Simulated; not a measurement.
# Sb2Au: one candidate structure, part 3 of 3

Where does Sb2Au go from the start given, ThCu2 type (P6/mmm, No. 191)?

DFT PBE, scalar-relativistic, plane waves, PAW. The steps go on from the part before.

## 5. The relaxation

Input file input.yaml:

```yaml
crystal:
  lattice:
    - [5.400424211, 0.0, 0.0]
    - [-2.7002121055, 4.676904558, 0.0]
    - [0.0, 0.0, 2.9596622222]
  atoms:
    - { symbol: Sb, position: [0.3333333333, 0.6666666667, 0.5] }
    - { symbol: Sb, position: [0.6666666667, 0.3333333333, 0.5] }
    - { symbol: Au, position: [0.0, 0.0, 0.0] }
basis:
  ecutwfc: 420
kpoints:
  mp_grid: { grid: [12, 12, 16] }
hamiltonian:
  xc: pbe
scf:
  occupations: { method: gaussian, width: 0.1 }
output:
  forces: true
  stress: true
  eigenvalues: true
  write_density: true
  write_potential: true
  elf: true
  volumetric_format: npy
relax:
  adjacent_minimum: "off"
  f_tol: 0.01
  max_steps: 80
  cell: { stress_tol: 0.05 }
```

On the command line:

```console
$ dft run input.yaml --threads 1 --pin off --max-ram 2560MiB --backend cpu --events-out ev --progress --plain --runs-dir out
```

Output (excerpt; [...] marks lines left out):

```text
Warning: RAYON_NUM_THREADS=1 ignored (pool sized by the plan → 1); use --threads N
[...]
Pseudopotentials: kind: paw
Pseudopotential: Sb, paw, valence charge 15, recommended cutoff 420 eV (normal), Sb.paw
Pseudopotential: Au, paw, valence charge 19, recommended cutoff 420 eV (normal), Au.paw
Functional definition: PBE
[...]
Crystal: 3 atoms, lattice volume = 74.753 Å³
[...]
  cell:  # Å, volume = 74.5719 Å³
    - [5.345669040107241, 0.0, 0.0]
    - [-2.6728345200536205, 4.629485188956846, 0.0]
    - [0.0, 0.0, 3.013286756959243]
  atoms:
    - { symbol: Sb, position: [0.33333333333333337, 0.6666666666666667, 0.49999999999999994] }
    - { symbol: Sb, position: [0.6666666666666666, 0.33333333333333337, 0.49999999999999994] }
    - { symbol: Au, position: [-5.029759669204826e-35, -1.1438773947096661e-35, 0.0] }
```

Run time: 1.7 min. Hardware: 1 thread of Arm Neoverse V1, shared host; peak memory 0.57 GiB.

Step by step:

| step | E - E(step 1) (eV/cell) | largest force component (eV/Å) | pressure (GPa) | volume (Å³) |
| --- | --- | --- | --- | --- |
| 1 | 0.0000 | 0.0000 | 0.16 | 74.75 |
| 2 | -0.0149 | 0.0000 | -0.15 | 74.67 |
| 3 | -0.0173 | 0.0000 | -0.03 | 74.60 |
| 4 | -0.0173 | 0.0000 | 0.00 | 74.57 |
| 5 | -0.0173 | 0.0000 | 0.00 | 74.57 |

Step 1 is the start. Step 5 repeats the geometry before it on a plane-wave basis chosen anew for that cell, so its energy need not be comparable with the rows above.

|  | before | after | change |
| --- | --- | --- | --- |
| a (Å) | 5.400 | 5.346 | -1.0 % |
| b (Å) | 5.400 | 5.346 | -1.0 % |
| c (Å) | 2.960 | 3.013 | +1.8 % |
| volume (Å³/atom) | 24.92 | 24.86 | -0.2 % |
| shortest distance (Å) | 2.960 | 3.013 | +1.8 % |
| space group (0.01 Å) | P6/mmm | P6/mmm | same |

Forces and stress were held to the start's 24 operations: a distortion of lower symmetry was not tested.

Density in a lattice plane of the grid's cell (edges 5.35 and 5.35 Å, at 0.500 of the third edge), which holds Sb.

Ten even steps from ' ' (0.10 e/Å³) to '@' (20.91 e/Å³):
```
                                                
                                                
                                                
                  ....                          
              ..--==--..                        
            ::++%%%%==..                        
          ..==%%@@**::                          
          ..==++++::                            
          ....::..                              
                                                
                                ..::....        
                              ::++++==..        
                            ::**@@%%==..        
                          ..==%%%%++::          
                          ..--==--..            
                            ....                
                                                
                                                
                                                
                                                
```
Columns run along the first of these edges and rows up along the second, over one cell in 24 and 20 even steps from the bottom left corner. Atoms in the plane (fractional): Sb at (0.33, 0.67), Sb at (0.67, 0.33).

ELF in the same plane.

Ten even steps from ' ' (0.00) to '@' (0.54):
```
====------::--==**%%@@@@@@@@%%**==--::------====
==------::--++############%%%%**==--::------====
----::----++####**********####**==--::----------
::::--==**##****==----==****##**==--::::--------
::--==**##**++::      ::++**##**==--::::::::::::
--==**##**++::        ::++####**==--------------
++##%%##**--        ..==**##%%**++++++++++++++++
##@@%%##++::      ..==**%%%%%%##################
@@@@%%##++--::..--++**%%@@@@@@%%####****####%%@@
@@@@%%##**++++++**##%%@@@@@@%%##**++++++**##%%@@
@@@@%%####****####%%@@@@@@%%**++--..::--++##%%@@
####################%%%%%%**==..      ::++##%%@@
++++++++++++++++++**%%##**==..        --**##%%##
----------------==**####++::        ::++**##**==
::::::::::::::--==**##**++::      ::++**##**==--
::--------::::--==**##****==----==****##**==--::
------------::--==**####**********####++----::--
======------::--==**%%%%############++--::------
======------::--==**%%@@@@@@@@%%**==--::------==
======----::::--==**%%@@@@@@%%**==--::::----====
```
Columns run along the first of these edges and rows up along the second, over one cell in 24 and 20 even steps from the bottom left corner. Atoms in the plane (fractional): Sb at (0.33, 0.67), Sb at (0.67, 0.33).

Both are smooth fields of the valence electrons: close to the nuclei they are not physical.

The highest ELF values outside the cores: 0.54 on the Sb–Sb line, 1.5 Å from Sb.

## 6. Variant: lower_state_search off

Input file input.yaml:

```yaml
crystal:
  lattice:
    - [5.3456690401, 0.0, 0.0]
    - [-2.6728345201, 4.629485189, 0.0]
    - [0.0, 0.0, 3.013286757]
  atoms:
    - { symbol: Sb, position: [0.3333333333, 0.6666666667, 0.5] }
    - { symbol: Sb, position: [0.6666666667, 0.3333333333, 0.5] }
    - { symbol: Au, position: [0.0, 0.0, 0.0] }
basis:
  ecutwfc: 420
kpoints:
  mp_grid: { grid: [12, 12, 16] }
hamiltonian:
  xc: pbe
scf:
  occupations: { method: gaussian, width: 0.1 }
  lower_state_search: "off"
output:
  forces: true
  eigenvalues: true
  stress: true
```

On the command line:

```console
$ dft run input.yaml --threads 1 --pin off --max-ram 2560MiB --backend cpu --events-out ev --progress --plain --runs-dir out
```

Output (excerpt; [...] marks lines left out):

```text
Warning: RAYON_NUM_THREADS=1 ignored (pool sized by the plan → 1); use --threads N
[...]
[... 4 set-up lines as earlier in the session ...]
[...]
Crystal: 3 atoms, lattice volume = 74.572 Å³
[...]
Fermi energy:    12.856839 eV
[...]
--- Forces (eV/Å), atoms counted from 1 ---
  atom   1  Sb     0.00000000     0.00000000     0.00000000
  atom   2  Sb    -0.00000000    -0.00000000     0.00000000
  atom   3  Au     0.00000000    -0.00000000     0.00000000
[...]
--- Stress (GPa, compression-positive) ---
        0.003780       0.000000       0.000000
        0.000000       0.003780       0.000000
        0.000000       0.000000      -0.002357
  P = ⅓ Tr σ = 0.0017 GPa (0.017 kbar)
--- Band table (eV; the first three rows and the last of 171) ---
[...]
```

It took 18 s on 1 thread of Arm Neoverse V1, shared host; peak memory 0.53 GiB.

| run | ending | energy change | pressure (GPa) | gap (eV) | force (eV/Å) | cycles | time |
| --- | --- | --- | --- | --- | --- | --- | --- |
| step 5 | converged | 0 | 0.0 | 0.00 | 0.00 | - | 1.7 min |
| variant | converged | 0.0 meV/atom | 0.0 | 0.00 | 0.00 | 6 | 18 s |

The changed input (search for lower states) leaves the energy the same to the digits printed.

## 7. Results

What follows sums up all 3 parts. Changes of volume or cell count from the first structure of part 1.

Formation energies count from the elements, computed with the same settings in runs not shown here.

| quantity | value |
| --- | --- |
| cell | a = 5.346 Å, b = 5.346 Å, c = 3.013 Å, α = 90.00°, β = 90.00°, γ = 120.00° |
| space group | P6/mmm (No. 191) |
| volume | 24.86 Å³/atom |
| gap on the mesh | none (metal) |
| formation energy from the elements | +0.225 eV/atom |

In words: The space group stayed P6/mmm, and from the first guess the volume went from 24.25 to 24.86 Å³/atom. The formation energy of +0.22 eV/atom is positive, so the elements lie lower than this structure; another structure of the compound can lie lower. The runs treat Au, Sb without spin-orbit coupling.
